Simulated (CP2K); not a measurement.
# BSiP2H7 (SMILES [SiH3]PBP) at MNDO

What is the energy difference between two shapes of BSiP2H7 at MNDO? 

Program for the calculation: CP2K 2026.2.

3 further runs of the same task are left out: 3 set aside as unsound or not needed.

**1. The system as given**

The species is BSiP2H7 (11 atoms), meant as a singlet with charge 0. As SMILES, `[SiH3]PBP`. The coordinates come from a GFN2-xTB relaxation. This is one conformer, not always the lowest.

Bond lengths: Si1–P2 2.225 Å, P2–B3 1.844 Å, B3–P4 1.874 Å, Si1–H5 1.462 Å, Si1–H6 1.462 Å, Si1–H7 1.469 Å, P2–H8 1.382 Å, B3–H9 1.174 Å, P4–H10 1.380 Å, P4–H11 1.382 Å. Some angles: Si1–P2–B3 103.8°, P2–B3–P4 123.2°, Si1–P2–H8 100.0°, B3–P2–H8 102.7°, P2–Si1–H5 105.2°, P2–Si1–H6 106.4°, P2–Si1–H7 114.0°, P2–B3–H9 117.1°, P4–B3–H9 118.4°, B3–P4–H10 99.7°.

**2. Energy and forces at MNDO**

run.inp

```
&GLOBAL
 PROJECT run
 RUN_TYPE ENERGY_FORCE
 PRINT_LEVEL MEDIUM
&END GLOBAL

&FORCE_EVAL
 METHOD QUICKSTEP
 &DFT
  &QS
   METHOD MNDO
   EPS_DEFAULT 1.0E-10
   &SE
    &COULOMB
     CUTOFF [angstrom] 50
     RC_RANGE [angstrom] 0
    &END COULOMB
    &EXCHANGE
     CUTOFF [angstrom] 50
     RC_RANGE [angstrom] 0
    &END EXCHANGE
   &END SE
  &END QS
  &POISSON
   PERIODIC NONE
   POISSON_SOLVER ANALYTIC
  &END POISSON
  &SCF
   SCF_GUESS ATOMIC
   EPS_SCF 1.0E-06
   MAX_SCF 40
   &OT
    MINIMIZER DIIS
    PRECONDITIONER FULL_ALL
   &END OT
   &OUTER_SCF
    EPS_SCF 1.0E-06
    MAX_SCF 5
   &END OUTER_SCF
  &END SCF
  &PRINT
   &MOMENTS
    PERIODIC F
    REFERENCE COM
    MAX_MOMENT 1
   &END MOMENTS
   &MO_CUBES
    NLUMO 1
    NHOMO -1
    WRITE_CUBE F
   &END MO_CUBES
   &HIRSHFELD OFF
   &END HIRSHFELD
  &END PRINT
 &END DFT
 &SUBSYS
  &CELL
   ABC 22.5 19.6 18.8
   PERIODIC NONE
  &END CELL
  &COORD
   UNIT bohr
   Si    -3.7574747     1.2592946    -0.3317792
   P     -1.1782064    -1.4452814     1.5966863
   B      1.9474384     0.0778189     1.3664988
   P      4.8510026    -1.6098010     0.2429621
   H     -6.1925947    -0.0386638    -0.4747937
   H     -3.8717087     3.5052152     1.2732786
   H     -2.9345368     1.9794125    -2.8832685
   H     -1.0403509    -3.3168851    -0.2203232
   H      2.1917044     2.0372570     2.3758393
   H      6.0240878     0.3378830    -1.0323196
   H      3.9606581    -2.7862500    -1.9127619
  &END COORD
  &TOPOLOGY
   &CENTER_COORDINATES
   &END CENTER_COORDINATES
  &END TOPOLOGY
 &END SUBSYS
 &PRINT
  &FORCES ON
  &END FORCES
 &END PRINT
&END FORCE_EVAL
```

Started as:

```sh
OMP_NUM_THREADS=1 cp2k.psmp -i run.inp -o run.out
```

Log, shortened:

```text
CP2K| version string:                                       CP2K version 2026.2
[...]
 GLOBAL| Method name                                                        CP2K
[...]
 GLOBAL| Run type                                                   ENERGY_FORCE
[...]
                             - Atoms:                                         11
[...]
                             - Spherical basis functions:                     23
[...]
 Number of electrons:                                                         24
[...]
     1 OT DIIS     0.15E+00    0.0     0.33473429       -17.0874010790 -1.71E+01
[...]
     6 OT DIIS     0.15E+00    0.0     0.00000036       -20.9144337778 -1.77E-10
  *** SCF run converged in     6 steps ***
  Core-core repulsion energy [eV]:                           1197.42115966505025
  Core Hamiltonian energy [eV]:                              -824.63890134871144
  Two-electron integral energy [eV]:                        -1883.78588797269913
  Electronic energy [eV]:                                   -1766.53184533506101
  Total energy [eV]:                                         -569.11068567001064
  Atomic reference energy [eV]:                               569.37351222113978
  Heat of formation [kcal/mol]:                                 6.06092473401174
[...]
 SE_DIPOLE| Moment [Debye]          1.78035704      -2.31874842       3.83529923
 SE_DIPOLE| Derivative [a.u.]       0.00000000       0.00000000       0.00000000
 *** WARNING in qs_scf_post_se.F:140 :: Printing of MO cube files not ***
 *** implemented for Semi-Empirical method.                           ***
 ENERGY| Total FORCE_EVAL ( QS ) energy [hartree]            -20.914433777801069
 FORCES| Atomic forces [hartree/bohr]
 FORCES|   Atom     x               y               z               |f|
 FORCES|      1 -1.48590979E-02  9.09107794E-03  3.69494784E-03   1.78071089E-02
 FORCES|      2  2.59973904E-02  2.36745460E-02 -4.43527049E-02   5.65995660E-02
 FORCES|      3 -5.97424598E-03 -2.96017300E-02  4.47436883E-03   3.05282494E-02
 FORCES|      4 -2.45468819E-02  2.02379484E-02 -1.81124717E-02   3.66085454E-02
 FORCES|      5  2.97464106E-02  1.51674954E-02  1.02545070E-03   3.34058888E-02
 FORCES|      6  1.81561508E-03 -2.69796925E-02 -1.97072653E-02   3.34600743E-02
 FORCES|      7 -6.47775605E-03 -1.17401991E-02  3.20059356E-02   3.47012033E-02
 FORCES|      8 -5.06472813E-04  1.16276608E-02  1.98778145E-02   2.30344638E-02
 FORCES|      9 -2.57102132E-03 -7.09031247E-03 -6.36499746E-03   9.86893481E-03
 FORCES|     10 -8.27822289E-03 -1.23087897E-02  1.04364442E-02   1.81371069E-02
 FORCES|     11  5.65428271E-03  7.92199525E-03  1.70224778E-02   1.96085102E-02
 FORCES| Sum     2.22044605E-16 -1.52655666E-16 -1.11022302E-16
 FORCES| Total atomic force                                       2.91433544E-16
[...]
```

Run time: 0.95 s. Hardware: 1 thread of Arm Neoverse N1, shared host; peak memory 0.14 GiB.

**3. The distorted shape**

run.inp

```
&GLOBAL
    PROJECT_NAME run
    RUN_TYPE ENERGY_FORCE
    PRINT_LEVEL MEDIUM
&END GLOBAL

&FORCE_EVAL
    METHOD Quickstep
    &DFT
        &QS
            METHOD MNDO
            EPS_DEFAULT 1.0E-10
            &SE
                &COULOMB
                    CUTOFF [angstrom] 50
                    RC_RANGE [angstrom] 0
                &END COULOMB
                &EXCHANGE
                    CUTOFF [angstrom] 50
                    RC_RANGE [angstrom] 0
                &END EXCHANGE
            &END SE
        &END QS
        &POISSON
            PERIODIC NONE
            POISSON_SOLVER ANALYTIC
        &END POISSON
        &SCF
            SCF_GUESS ATOMIC
            EPS_SCF 1.0E-06
            MAX_SCF 40
            &OT
                MINIMIZER DIIS
                PRECONDITIONER FULL_ALL
            &END OT
            &OUTER_SCF
                EPS_SCF 1.0E-06
                MAX_SCF 5
            &END OUTER_SCF
        &END SCF
        &PRINT
            &MOMENTS
                PERIODIC F
                REFERENCE COM
                MAX_MOMENT 1
            &END MOMENTS
            &MO_CUBES
                NLUMO 1
                NHOMO -1
                WRITE_CUBE F
            &END MO_CUBES
            &HIRSHFELD OFF
            &END HIRSHFELD
        &END PRINT
    &END DFT
    &SUBSYS
        &CELL
            ABC 22.5 19.4 18.9
            PERIODIC NONE
        &END CELL
        &COORD
            UNIT bohr
            Si    -3.6217678     1.1496527    -0.2020930
            P     -1.1867008    -1.4737936     1.4930480
            B      1.9346676     0.2608162     1.1786751
            P      4.8037537    -1.5303796     0.3680601
            H     -6.0233679    -0.0236386    -0.3952797
            H     -3.9549530     3.3850721     1.2674072
            H     -3.0925122     2.2171004    -3.1081554
            H     -1.0436731    -3.0778990    -0.2543893
            H      2.2883714     2.2440857     2.3733505
            H      6.1658041     0.3052815    -1.0667939
            H      3.9656545    -2.8282718    -1.9072647
        &END COORD
        &TOPOLOGY
            &CENTER_COORDINATES
            &END CENTER_COORDINATES
        &END TOPOLOGY
    &END SUBSYS
    &PRINT
        &FORCES ON
        &END FORCES
    &END PRINT
&END FORCE_EVAL
```

Started as:

```sh
OMP_NUM_THREADS=1 cp2k.psmp run.inp > run.out
```

Log, shortened:

```text
CP2K| version string:                                       CP2K version 2026.2
[...]
 GLOBAL| Method name                                                        CP2K
[...]
 GLOBAL| Run type                                                   ENERGY_FORCE
[...]
                             - Atoms:                                         11
[...]
                             - Spherical basis functions:                     23
[...]
 Number of electrons:                                                         24
[...]
     1 OT DIIS     0.15E+00    0.0     0.32693728       -17.0850859216 -1.71E+01
[...]
     6 OT DIIS     0.15E+00    0.0     0.00000043       -20.8767638251 -1.99E-10
  *** SCF run converged in     6 steps ***
  Core-core repulsion energy [eV]:                           1204.84665087569306
  Core Hamiltonian energy [eV]:                              -823.53709759471940
  Two-electron integral energy [eV]:                        -1898.79037481941555
  Electronic energy [eV]:                                   -1772.93228500442706
  Total energy [eV]:                                         -568.08563412873423
  Atomic reference energy [eV]:                               569.37351222113978
  Heat of formation [kcal/mol]:                                29.69917670463394
[...]
 SE_DIPOLE| Moment [Debye]          0.45567382      -1.58276959       3.06022622
 SE_DIPOLE| Derivative [a.u.]       0.00000000       0.00000000       0.00000000
 *** WARNING in qs_scf_post_se.F:140 :: Printing of MO cube files not ***
 *** implemented for Semi-Empirical method.                           ***
 ENERGY| Total FORCE_EVAL ( QS ) energy [hartree]            -20.876763825161738
[...]
```

Wall time 1 s (1 thread of Arm Neoverse N1, shared host); peak memory 0.14 GiB.

**4. What came out**

At MNDO:

| quantity | value |
| --- | --- |
| first shape: total energy | -20.91443 Eh |
| first shape: dipole moment | 4.82 D |
| first shape: heat of formation at this unrelaxed shape | 6.1 kcal/mol |
| first shape: largest force on an atom | 2.910 eV/Å |
| distorted shape: total energy | -20.87676 Eh |
| distorted shape: dipole moment | 3.48 D |
| distorted shape: heat of formation at this unrelaxed shape | 29.7 kcal/mol |
| distorted shape: largest force on an atom | 4.310 eV/Å |
| energy change with the atoms displaced | 1.025 eV |

**Reading.** With the atoms displaced the energy rises by 1.03 eV (24 kcal/mol). The first shape isn't relaxed at this level, so the change isn't measured from a minimum. The largest force (first shape) is 2.91 eV/Å: the shape isn't a stationary point for this species at this level.
